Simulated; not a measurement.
# Y5N: one candidate of a structure search, part 3 of 3

The task: take a trial cell of Y5N to zero force and stress.

DFT PBE, scalar-relativistic, plane waves, PAW. Earlier steps stand in the parts before.

## (6) Full relaxation

The end of the coarse run is made exact in the group found at a tolerance of 0.06 Å and reduced to its primitive cell.

input.yaml reads:

```yaml
crystal:
  lattice:
    - [0.0, 4.5189345048, 4.5189345048]
    - [4.5189345048, 0.0, 4.5189345048]
    - [4.5189345048, 4.5189345048, 0.0]
  atoms:
    - { symbol: "Y", position: [0.8740647687, 0.377805694, 0.8740647687], spin: -0.14 }
    - { symbol: "Y", position: [0.8740647687, 0.8740647687, 0.8740647687], spin: -0.14 }
    - { symbol: "Y", position: [0.377805694, 0.8740647687, 0.8740647687], spin: -0.14 }
    - { symbol: "Y", position: [0.8740647687, 0.8740647687, 0.377805694], spin: -0.14 }
    - { symbol: "Y", position: [0.5, 0.5, 0.5], spin: -0.39 }
    - { symbol: "N", position: [0.25, 0.25, 0.25], spin: 0.24 }
basis:
  ecutwfc: 420
kpoints:
  mp_grid: { grid: [8, 8, 8] }
hamiltonian:
  xc: pbe
scf:
  occupations: { method: gaussian, width: 0.1 }
output:
  forces: true
  stress: true
  eigenvalues: true
  populations: true
magnetization:
  spin_polarized: true
relax:
  adjacent_minimum: "off"
  f_tol: 0.01
  max_steps: 80
  cell: { stress_tol: 0.05 }
```

On the command line:

```sh
dft run input.yaml --threads 1 --pin off --max-ram 2560MiB --backend cpu --events-out ev --progress --plain --runs-dir out
```

Output:

```text
Warning: RAYON_NUM_THREADS=1 ignored (pool sized by the plan → 1); use --threads N
Engine: dft, x86_64-unknown-linux-gnu
Pseudopotentials: kind: paw
Pseudopotential: Y, paw, valence charge 11, recommended cutoff 420 eV (normal), Y.paw
Pseudopotential: N, paw, valence charge 5, recommended cutoff 420 eV (normal), N.paw
Functional definition: PBE
  parameter kappa = 0.804
  parameter beta = 0.06672455060314922
  exchange = pbe_x(kappa = kappa, mu = beta*pi^2/3)
  correlation = pbe_c(beta = beta)
Crystal: 6 atoms, lattice volume = 184.560 Å³
Basis set: ecut = 420 eV, 3695 PW (Γ), exchange–correlation on 90×90×90 points (8 copies of the dense FFT grid, shifted against one another)
Bands: 37, of which v1, the nominal top of the filled ones, is band 30 counted from 1 (29 counted from 0)
Symmetry: 24 space group operations
Space group: F-43m (ITA 216), of the structure as read, at distance tolerance 5.7e-5 Å
Magnetic group: BNS 216.74 (UNI 1576), of the structure as read, at distance tolerance 5.7e-5 Å
k-points: 29 of 512 (time reversal used)
Non-local potential: Y, projectors of the file, l = 0: 3, l = 1: 2, l = 2: 2, l = 3: 1
Non-local potential: N, projectors of the file, l = 0: 2, l = 1: 2, l = 2: 1
PAW form: soft (Blöchl's): semilocal exchange-correlation on the pseudo side does not see the compensation charge
PAW one-centre angular grid: Y, 590 points (default); XC on 64 Gauss nodes
PAW one-centre angular grid: N, 110 points (default); XC on 64 Gauss nodes
Initial density: superposition of atomic densities (chi_scale 0.1, normalization cell, long waves kept (reshape's long-wave potential 0.04 eV rms))
Starting moments: Σ|m| = 1.19 μB on 6 of 6 sites
Initial wavefunctions: pseudopotential atomic-orbital guess
Functional: x = pbe(κ = 0.804, μ = 0.2195149727645171), c = pbe(β = 0.06672455060314922)
SCF iter   1: F=—  HF=-19613.006334 eV  |F-HF|=—  |Δ(HF+E_count)|=         —  Δρ=6.31e-2 (↑6.31e-2 ↓5.70e-2)  dr2=6.97e1  dr2_m=2.46e-2  M=-0.558 μB ∫|m|=0.725 μB  β_m=0.30  ethr=3.10e-3  ⟨swp⟩=6.3  Hψ=8737  notcnv=0
Mixer restart at iter 1: flushing history
preconditioner: auto → Kerker (q_TF=auto, 2.262 Å⁻¹)  [metal: Δε(μ)=0.007 eV  Ē_g=2.746 eV  σ=0.100 eV  W_gap=0.04  n_scr=26 (ndim 8)  ℏωp=12.2 eV  f_vac=0.000  D(μ)=10.56/eV (n_scr^D=112)]
spin=Collinear: Kerker preconditioning applied to the charge; magnetization (m = ρ↑ − ρ↓) channel mixes plain (no charge-response kernel on spin).
SCF iter   2: F=—  HF=-19620.678493 eV  |F-HF|=—  |Δ(HF+E_count)|=    7.67e0  Δρ=1.61e-2 (↑1.61e-2 ↓1.60e-2)  dr2=8.39e0  dr2_m=3.87e-3  M=-0.514 μB ∫|m|=0.848 μB  β_m=0.34  ethr=3.10e-3  ⟨swp⟩=5.0  Hψ=6279  notcnv=0  defer=16
SCF iter   3: F=—  HF=-19619.574769 eV  |F-HF|=—  |Δ(HF+E_count)|=    1.10e0  Δρ=1.01e-2 (↑1.01e-2 ↓9.80e-3)  dr2=2.66e0  dr2_m=1.35e-3  M=-0.496 μB ∫|m|=0.824 μB  β_m=0.65  ethr=3.10e-3  ⟨swp⟩=4.2  Hψ=4485  notcnv=0  defer=16
SCF iter   4: F=—  HF=-19619.936701 eV  |F-HF|=—  |Δ(HF+E_count)|=   3.62e-1  Δρ=7.67e-3 (↑6.86e-3 ↓7.67e-3)  dr2=8.61e-1  dr2_m=4.98e-4  M=-0.516 μB ∫|m|=0.762 μB  β_m=0.79  ethr=3.10e-3  ⟨swp⟩=3.4  Hψ=3970  notcnv=0  defer=14
SCF iter   5: F=—  HF=-19620.252921 eV  |F-HF|=—  |Δ(HF+E_count)|=   3.16e-1  Δρ=3.52e-3 (↑3.10e-3 ↓3.52e-3)  dr2=2.48e-1  dr2_m=1.89e-4  M=-0.549 μB ∫|m|=0.763 μB  β_m=0.89  ethr=1.44e-3  ⟨swp⟩=2.8  Hψ=3120  notcnv=0  defer=14
SCF iter   6: F=—  HF=-19620.297478 eV  |F-HF|=—  |Δ(HF+E_count)|=         —  Δρ=1.01e-3 (↑1.01e-3 ↓1.00e-3)  dr2=3.12e-2  dr2_m=7.93e-5  M=-0.616 μB ∫|m|=0.800 μB  β_m=0.89  ethr=4.13e-4  ⟨swp⟩=2.6  Hψ=3236  notcnv=0  defer=14
Mixer restart at iter 6: flushing history
SCF iter   7: F=—  HF=-19620.289327 eV  |F-HF|=—  |Δ(HF+E_count)|=   8.15e-3  Δρ=1.12e-3 (↑1.12e-3 ↓1.11e-3)  dr2=9.37e-3  dr2_m=8.26e-5  M=-0.664 μB ∫|m|=0.856 μB  β_m=0.84  ethr=5.21e-5  ⟨swp⟩=2.9  Hψ=3183  notcnv=0  defer=16
SCF iter   8: F=—  HF=-19620.298559 eV  |F-HF|=—  |Δ(HF+E_count)|=   9.23e-3  Δρ=3.73e-4 (↑3.73e-4 ↓2.91e-4)  dr2=8.76e-4  dr2_m=1.08e-4  M=-0.715 μB ∫|m|=0.909 μB  β_m=0.92  ethr=1.56e-5  ⟨swp⟩=3.0  Hψ=2935  notcnv=0  defer=14
SCF iter   9: F=—  HF=-19620.299305 eV  |F-HF|=—  |Δ(HF+E_count)|=   7.46e-4  Δρ=2.77e-4 (↑2.77e-4 ↓2.52e-4)  dr2=1.33e-4  dr2_m=1.03e-4  M=-0.787 μB ∫|m|=0.987 μB  β_m=0.96  ethr=1.46e-6  ⟨swp⟩=2.0  Hψ=2729  notcnv=0  defer=14
SCF iter  10: F=—  HF=-19620.300266 eV  |F-HF|=—  |Δ(HF+E_count)|=   9.61e-4  Δρ=2.55e-4 (↑2.55e-4 ↓2.28e-4)  dr2=1.09e-4  dr2_m=9.07e-5  M=-0.885 μB ∫|m|=1.096 μB  β_m=0.94  ethr=2.22e-7  ⟨swp⟩=3.0  Hψ=4226  notcnv=0  defer=14
SCF iter  11: F=—  HF=-19620.301482 eV  |F-HF|=—  |Δ(HF+E_count)|=   1.22e-3  Δρ=2.60e-4 (↑1.43e-4 ↓2.60e-4)  dr2=1.39e-4  dr2_m=6.29e-5  M=-1.027 μB ∫|m|=1.259 μB  β_m=0.36  ethr=1.82e-7  ⟨swp⟩=3.5  Hψ=4635  notcnv=0  defer=16
SCF iter  12: F=—  HF=-19620.301929 eV  |F-HF|=—  |Δ(HF+E_count)|=   4.47e-4  Δρ=1.78e-4 (↑1.78e-4 ↓1.51e-4)  dr2=1.37e-5  dr2_m=4.35e-5  M=-1.085 μB ∫|m|=1.336 μB  β_m=0.81  ethr=1.82e-7  ⟨swp⟩=2.7  Hψ=3897  notcnv=0  defer=16
SCF iter  13: F=—  HF=-19620.302499 eV  |F-HF|=—  |Δ(HF+E_count)|=   5.70e-4  Δρ=1.26e-4 (↑1.26e-4 ↓9.24e-5)  dr2=7.36e-6  dr2_m=1.95e-5  M=-1.199 μB ∫|m|=1.485 μB  β_m=0.92  ethr=2.29e-8  ⟨swp⟩=4.4  Hψ=5418  notcnv=0  defer=17
SCF iter  14: F=—  HF=-19620.302419 eV  |F-HF|=—  |Δ(HF+E_count)|=   8.04e-5  Δρ=1.36e-4 (↑1.36e-4 ↓1.13e-4)  dr2=1.05e-5  dr2_m=2.53e-5  M=-1.155 μB ∫|m|=1.452 μB  β_m=0.91  ethr=1.23e-8  ⟨swp⟩=3.5  Hψ=4615  notcnv=0  defer=17
SCF iter  15: F=—  HF=-19620.302583 eV  |F-HF|=—  |Δ(HF+E_count)|=   1.64e-4  Δρ=1.20e-4 (↑1.20e-4 ↓5.38e-5)  dr2=3.33e-5  dr2_m=1.14e-5  M=-1.183 μB ∫|m|=1.528 μB  β_m=0.80  ethr=1.23e-8  ⟨swp⟩=4.1  Hψ=5050  notcnv=0  defer=17
SCF iter  16: F=—  HF=-19620.302608 eV  |F-HF|=—  |Δ(HF+E_count)|=   2.45e-5  Δρ=7.24e-5 (↑5.54e-5 ↓7.24e-5)  dr2=1.24e-5  dr2_m=5.77e-6  M=-1.174 μB ∫|m|=1.566 μB  β_m=0.98  ethr=1.23e-8  ⟨swp⟩=4.0  Hψ=4642  notcnv=0  defer=17
SCF iter  17: F=—  HF=-19620.302659 eV  |F-HF|=—  |Δ(HF+E_count)|=   5.09e-5  Δρ=2.13e-5 (↑1.93e-5 ↓2.13e-5)  dr2=7.80e-7  dr2_m=6.26e-7  M=-1.230 μB ∫|m|=1.650 μB  β_m=0.99  ethr=1.23e-8  ⟨swp⟩=4.1  Hψ=5006  notcnv=0  defer=19
SCF iter  18: F=—  HF=-19620.302664 eV  |F-HF|=—  |Δ(HF+E_count)|=   5.78e-6  Δρ=7.60e-6 (↑7.08e-6 ↓7.60e-6)  dr2=1.10e-7  dr2_m=8.24e-8  M=-1.222 μB ∫|m|=1.635 μB  β_m=0.99  ethr=1.30e-9  ⟨swp⟩=3.7  Hψ=4700  notcnv=0  defer=19
SCF iter  19: F=—  HF=-19620.302665 eV  |F-HF|=—  |Δ(HF+E_count)|=   9.90e-7  Δρ=2.35e-6 (↑2.35e-6 ↓2.01e-6)  dr2=7.72e-9  dr2_m=6.99e-9  M=-1.218 μB ∫|m|=1.627 μB  β_m=1.00  ethr=1.83e-10  ⟨swp⟩=4.0  Hψ=5004  notcnv=0  defer=19
SCF iter  20: F=—  HF=-19620.302665 eV  |F-HF|=—  |Δ(HF+E_count)|=   4.51e-8  Δρ=1.25e-6 (↑1.25e-6 ↓1.04e-6)  dr2=6.14e-10  dr2_m=2.14e-9  M=-1.219 μB ∫|m|=1.628 μB  β_m=1.00  ethr=1.29e-11  ⟨swp⟩=3.7  Hψ=4637  notcnv=0  defer=19
SCF iter  21: F=—  HF=-19620.302665 eV  |F-HF|=—  |Δ(HF+E_count)|=   2.68e-8  Δρ=4.21e-7 (↑4.15e-7 ↓4.21e-7)  dr2=1.74e-10  dr2_m=2.71e-10  M=-1.219 μB ∫|m|=1.627 μB  β_m=1.00  ethr=1.02e-12  ⟨swp⟩=4.4  Hψ=5316  notcnv=0  defer=19
iter 22 did not close the SCF: its close was put off until two iterations running show no level that it waits for move by more than its bar (scf_convergence_deferred on its scf_iter line)
SCF iter  22: F=-19620.302665 eV  HF=-19620.302665 eV  |F-HF|=2.18e-11  |Δ(HF+E_count)|=   4.67e-9  Δρ=7.91e-8 (↑5.68e-8 ↓7.91e-8)  dr2=1.21e-11  dr2_m=6.15e-12  M=-1.218 μB ∫|m|=1.626 μB  β_m=1.00  ethr=1.00e-12  ⟨swp⟩=7.0  Hψ=10321  notcnv=0
iter 23 did not close the SCF: its close was put off until two iterations running show no level that it waits for move by more than its bar (scf_convergence_deferred on its scf_iter line)
SCF iter  23: F=-19620.302665 eV  HF=-19620.302665 eV  |F-HF|=0.00e0  |Δ(HF+E_count)|=  1.09e-10  Δρ=2.16e-8 (↑2.16e-8 ↓1.98e-8)  dr2=4.78e-12  dr2_m=2.13e-13  M=-1.218 μB ∫|m|=1.626 μB  β_m=1.00  ethr=1.00e-12  ⟨swp⟩=1.0  Hψ=5105  notcnv=0
SCF iter  24: F=-19620.302665 eV  HF=-19620.302665 eV  |F-HF|=3.64e-12  |Δ(HF+E_count)|=  3.64e-12  Δρ=2.34e-8 (↑1.66e-8 ↓2.34e-8)  dr2=6.47e-12  dr2_m=5.06e-14  M=-1.218 μB ∫|m|=1.626 μB  ethr=1.00e-12  ⟨swp⟩=1.0  Hψ=4530  notcnv=0
SCF 1 converged in 24 iterations: F = -19620.302665 eV  dr2 = 6.47e-12
relax step   1: F+E_penalty+E_count = -19620.30266540 eV  Δ(F+E_penalty+E_count) = +0.000e0 eV  max|allowed force component| = 1.559e-2 eV/Å  Δτ_max = 0.0000 Å  P = +0.039 GPa  Ω = 184.560 Å³  (24 SCF iters, dr2 threshold 1.00e-7 eV, accepted)
[... 23 lines left out ...]
relax step   2: F+E_penalty+E_count = -19620.30260175 eV  Δ(F+E_penalty+E_count) = +6.365e-5 eV  max|allowed force component| = 1.766e-2 eV/Å  Δτ_max = 0.0036 Å  P = +0.010 GPa  Ω = 184.817 Å³  energy of the carried Pulay correction = -7.632e-5 eV  (13 SCF iters, dr2 threshold 1.52e-8 eV, accepted)
[... 18 lines left out ...]
relax step   3: F+E_penalty+E_count = -19620.30272566 eV  Δ(F+E_penalty+E_count) = -1.239e-4 eV  max|allowed force component| = 5.583e-4 eV/Å  Δτ_max = 0.0018 Å  P = +0.008 GPa  Ω = 184.781 Å³  energy of the carried Pulay correction = -6.575e-5 eV  (11 SCF iters, dr2 threshold 1.95e-8 eV, accepted)
[... 19 lines left out ...]
relax step   4: F+E_penalty+E_count = -19620.30279417 eV  Δ(F+E_penalty+E_count) = -6.851e-5 eV  max|allowed force component| = 5.609e-4 eV/Å  Δτ_max = 0.0000 Å  P = +0.009 GPa  Ω = 184.781 Å³  stress off target by 8.91e-3 GPa  SCF on the basis re-selected at this cell (its energy is not comparable with the rows above)  (13 SCF iters)
basis re-selected at this cell: Δ(F+E_penalty+E_count) = -6.851e-5 eV, ΔP = +0.001 GPa vs the last step (what re-selecting the basis moved, of the pressure what is left beyond the Pulay correction that the steps carried, after the strain that the cell walked since its last selection, with what the two solves' SCF thresholds leave and, on support functions, any second-order correction that the steps lacked; it is no measure of the basis error at this ecutwfc). This SCF's stress stands 8.91e-3 GPa from its target on what of the cell is left free (relax.cell.stress_tol is 5.00e-2 GPa) and its largest allowed force component is 5.61e-4 eV/Å (relax.f_tol is 1.00e-2 eV/Å): within both
SCF converged after 13 iterations
Magnetization: -1.2063 μB (29.3968 up, 30.6032 down)
Absolute magnetization: 1.6366 μB (∫|ρ↑−ρ↓|, with the PAW one-centre terms)
Spin contamination: 0.0853 ħ² per cell (⟨S²⟩ above its minimum at these occupations)
Per-site moments (μB) at R_I (Å): [(-0.1070748249319166, 1.3075422613358465), (-0.1070748249319168, 1.3075422613358465), (-0.10707482493191668, 1.3075422613358465), (-0.10707482493191663, 1.3075422613358465), (-0.314665590800174, 1.5450486273836523), (0.2044766326582341, 1.5474096030840876)]
Free energy (F): -19620.302794 eV
Harris-Foulkes:  -19620.302794 eV  (|F-HF|=7.28e-12)
Internal energy: -19620.253655 eV  (E = F + TS)
E sigma→0 (E₀):  -19620.278225 eV
Entropy (-TS):   -0.049139 eV (-8.190 meV/atom)
Fermi energy:    8.221094 eV
--- Per-component energies (eV) ---
  E_band       = -664.139635
  E_kinetic    = 1643.783556
  E_local      = -3565.962660  (includes V_loc(G=0)·N_el)
  E_nonlocal   = 300.172782
  E_hartree    = 1153.114047
  E_xc         = -921.322745
  E_vxc        = -1064.434511  (∫ρ·V_xc dr)
  E_paw        = -14252.639005  (= ΣΔE_a)
  E_vpaw       = -283.927031  (= ΣTr[D̂ρ^β])
  E_aug_tail   = 0.000089  (compensation charges beyond the density's cutoff)
  E_ewald      = -3977.399719
  E_smearing   = -0.049139  (= −TS)
  E_closure    = -0.000000  (closes the sum)
  Σ components = -19620.302794   (vs F -19620.302794, Δ=0.00e0)
--- Forces (eV/Å), atoms counted from 1 ---
  atom   1  Y     -0.00056087     0.00056087    -0.00056087
  atom   2  Y      0.00056087     0.00056087     0.00056087
  atom   3  Y      0.00056087    -0.00056087    -0.00056087
  atom   4  Y     -0.00056087    -0.00056087     0.00056087
  atom   5  Y     -0.00000000    -0.00000000    -0.00000000
  atom   6  N     -0.00000000     0.00000000     0.00000000
  max |Σ_I F_I| component: 1.16e-16 eV/Å
--- Stress (GPa, compression-positive) ---
        0.008912      -0.000000      -0.000000
       -0.000000       0.008912       0.000000
       -0.000000       0.000000       0.008912
  P = ⅓ Tr σ = 0.0089 GPa (0.089 kbar)
--- Band table (eV; the first three rows and the last of 58) ---
  k-point 0 ↑: bands = ["-34.8670", "-34.5192", "-34.3498", "-34.3498", "-34.3498", "-15.3370", "-14.8825", "-14.8825", "-14.8825", "-14.6966", "-14.6966", "-14.6966", "-14.6009", "-14.6009", "-14.1543", "-14.1543", "-14.1543", "-13.9797", "-13.9797", "-13.9797", "-3.6840", "4.3121", "6.2141", "6.5879", "6.5879", "6.5879", "7.0298", "7.0298", "7.0298", "8.5388", "8.5388", "8.6745", "8.6745", "8.6745", "9.6515", "9.6515", "10.1506"]
[... 3 lines left out ...]
--- Relaxed structure (3 steps of the walk, 3 accepted, 1 SCFs on fresh bases) ---
  F+E_penalty+E_count = -19620.30279417 eV   max|allowed force component| = 5.609e-4 eV/Å   (the final SCF, on the basis selected at the relaxed cell)
  cell:  # Å, volume = 184.7815 Å³
    - [1.2611045781416585e-33, 4.520739603614268, 4.520739603614268]
    - [4.520739603614268, 2.4330401457076445e-33, 4.520739603614268]
    - [4.520739603614268, 4.520739603614268, 2.1910099741451038e-33]
  atoms:
    - { symbol: Y, position: [0.873950219566699, 0.37814934129990285, 0.873950219566699] }
    - { symbol: Y, position: [0.873950219566699, 0.873950219566699, 0.873950219566699] }
    - { symbol: Y, position: [0.37814934129990285, 0.873950219566699, 0.873950219566699] }
    - { symbol: Y, position: [0.873950219566699, 0.873950219566699, 0.37814934129990285] }
    - { symbol: Y, position: [0.5, 0.5, 0.5] }
    - { symbol: N, position: [0.25, 0.25, 0.25] }
--- Löwdin populations: 6 sites ---
  site symbol       q [e]    m [muB]
     0      Y     10.8965    -0.2322
     1      Y     10.8965    -0.2322
     2      Y     10.8965    -0.2322
     3      Y     10.8965    -0.2322
     4      Y     10.5036    -0.4295
     5      N      5.6187     0.2222
  spilling = 0.004866 (of n_electrons = 60.000000)
```

Run time: 9.7 min. Hardware: 1 thread of AMD EPYC (Zen 3), shared host; peak memory 0.64 GiB.

The steps of the relaxation:

| step | E - E(step 1) (eV/cell) | largest force component (eV/Å) | pressure (GPa) | volume (Å³) |
| --- | --- | --- | --- | --- |
| 1 | 0.0000 | 0.0156 | 0.04 | 184.56 |
| 2 | 0.0001 | 0.0177 | 0.01 | 184.82 |
| 3 | -0.0001 | 0.0006 | 0.01 | 184.78 |
| 4 | -0.0001 | 0.0006 | 0.01 | 184.78 |

Step 1 is the start. Step 4 repeats the geometry before it on a plane-wave basis chosen anew for that cell, so its energy need not be comparable with the rows above.

Lengths and angles in the start's conventional setting:

|  | before | after | change |
| --- | --- | --- | --- |
| a (Å) | 9.038 | 9.041 | 0.0 % |
| b (Å) | 9.038 | 9.041 | 0.0 % |
| c (Å) | 9.038 | 9.041 | 0.0 % |
| volume (Å³/atom) | 30.76 | 30.80 | +0.1 % |
| shortest distance (Å) | 3.171 | 3.170 | -0.1 % |
| space group (0.01 Å) | F-43m | F-43m | same |

Forces and stress were held to the start's 24 operations: a distortion of lower symmetry was not tested.

Site by site:

```tsv
atom	moment in the atom's sphere (μB)	Löwdin electrons
Y1	-0.11	10.90
Y2	-0.11	10.90
Y3	-0.11	10.90
Y4	-0.11	10.90
Y5	-0.31	10.50
N6	0.20	5.62
```

The Löwdin counts miss 0.29 of the 60 electrons, which the atomic orbitals do not span, so they are no charges.

## (7) A further run, with the input changed

input.yaml reads:

```yaml
crystal:
  lattice:
    - [0.0, 4.5207396036, 4.5207396036]
    - [4.5207396036, 0.0, 4.5207396036]
    - [4.5207396036, 4.5207396036, 0.0]
  atoms:
    - { symbol: "Y", position: [0.8739502196, 0.3781493413, 0.8739502196], spin: -0.14 }
    - { symbol: "Y", position: [0.8739502196, 0.8739502196, 0.8739502196], spin: -0.14 }
    - { symbol: "Y", position: [0.3781493413, 0.8739502196, 0.8739502196], spin: -0.14 }
    - { symbol: "Y", position: [0.8739502196, 0.8739502196, 0.3781493413], spin: -0.14 }
    - { symbol: "Y", position: [0.5, 0.5, 0.5], spin: -0.39 }
    - { symbol: "N", position: [0.25, 0.25, 0.25], spin: 0.24 }
basis:
  ecutwfc: 420
kpoints:
  mp_grid: { grid: [8, 8, 8] }
hamiltonian:
  xc: pbe
scf:
  occupations: { method: gaussian, width: 0.1 }
  max_iter: 80
output:
  forces: true
  eigenvalues: true
  stress: true
magnetization:
  spin_polarized: true
total_charge: 10
```

On the command line:

```sh
dft run input.yaml --threads 1 --pin off --max-ram 2560MiB --backend cpu --events-out ev --progress --plain --runs-dir out
```

Output, shortened:

```text
Warning: RAYON_NUM_THREADS=1 ignored (pool sized by the plan → 1); use --threads N
[...]
Pseudopotentials: kind: paw
Pseudopotential: Y, paw, valence charge 11, recommended cutoff 420 eV (normal), Y.paw
Pseudopotential: N, paw, valence charge 5, recommended cutoff 420 eV (normal), N.paw
Functional definition: PBE
[...]
Crystal: 6 atoms, lattice volume = 184.781 Å³
[...]
  atom   3  Y      0.44576450    -0.44576450    -0.44576450
  atom   4  Y     -0.44576450    -0.44576450     0.44576450
  atom   5  Y     -0.00000000     0.00000000     0.00000000
  atom   6  N      0.00000000    -0.00000000     0.00000000
[...]
--- Stress (GPa, compression-positive) ---
       41.566800       0.000000      -0.000000
        0.000000      41.566800       0.000000
        0.000000       0.000000      41.566800
  P = ⅓ Tr σ = 41.5668 GPa (415.668 kbar)
--- Band table (eV; the first three rows and the last of 58) ---
[...]
```

It took 3.2 min on 1 thread of AMD EPYC (Zen 3), shared host; peak memory 0.59 GiB.

## (8) Checking the result

This run ends as converged. It gives a pressure of 42 GPa, far from the sound run.

The suspect setting: total_charge is 10. With this charge the calculation describes a differently charged system.

The way back: delete total_charge (the default then holds).

```tsv
run	ending	energy change	pressure (GPa)	gap (eV)	abs. moment (μB)	force (eV/Å)	cycles	time
step 6	converged	-	0.0	0.00	1.64	0.00	-	9.7 min
altered	converged	not comparable	41.6	0.00	4.70	0.77	19	3.2 min
```

A change of charge puts the total energy on another scale; the pressure goes from 0.0 to 41.6 GPa, the absolute moment goes from 1.64 to 4.70 μB and the largest force goes from 0.00 to 0.77 eV/Å. A charged periodic cell is neutralised by a uniform background, so its energy and pressure also depend on the cell's size.

## (9) Outcome

The summary covers parts 1 to 3. Changes of volume or cell count from the first structure of part 1.

```
                                                              quantity                                                                      value
                                symmetry at the end (tolerance 0.05 Å)                                                space group F-43m (No. 216)
                                                     conventional cell  a = 9.041 Å, b = 9.041 Å, c = 9.041 Å, α = 90.00°, β = 90.00°, γ = 90.00°
                                                                volume                                                              30.80 Å³/atom
energy over the elements (uncorrected; H, N, O, F and Cl as molecules)                                                              +1.18 eV/atom
                                                       gap on the mesh                                                               none (metal)
                                                          total moment                                                              -1.21 μB/cell
```

The space group F-43m (No. 216) is kept, and the volume per atom grows by 36.4 % from the first guess. With a positive formation energy it can't be a ground state. No finished test with a distortion of lower symmetry is shown, so the end may be a saddle point. Other magnetic orders were not searched.
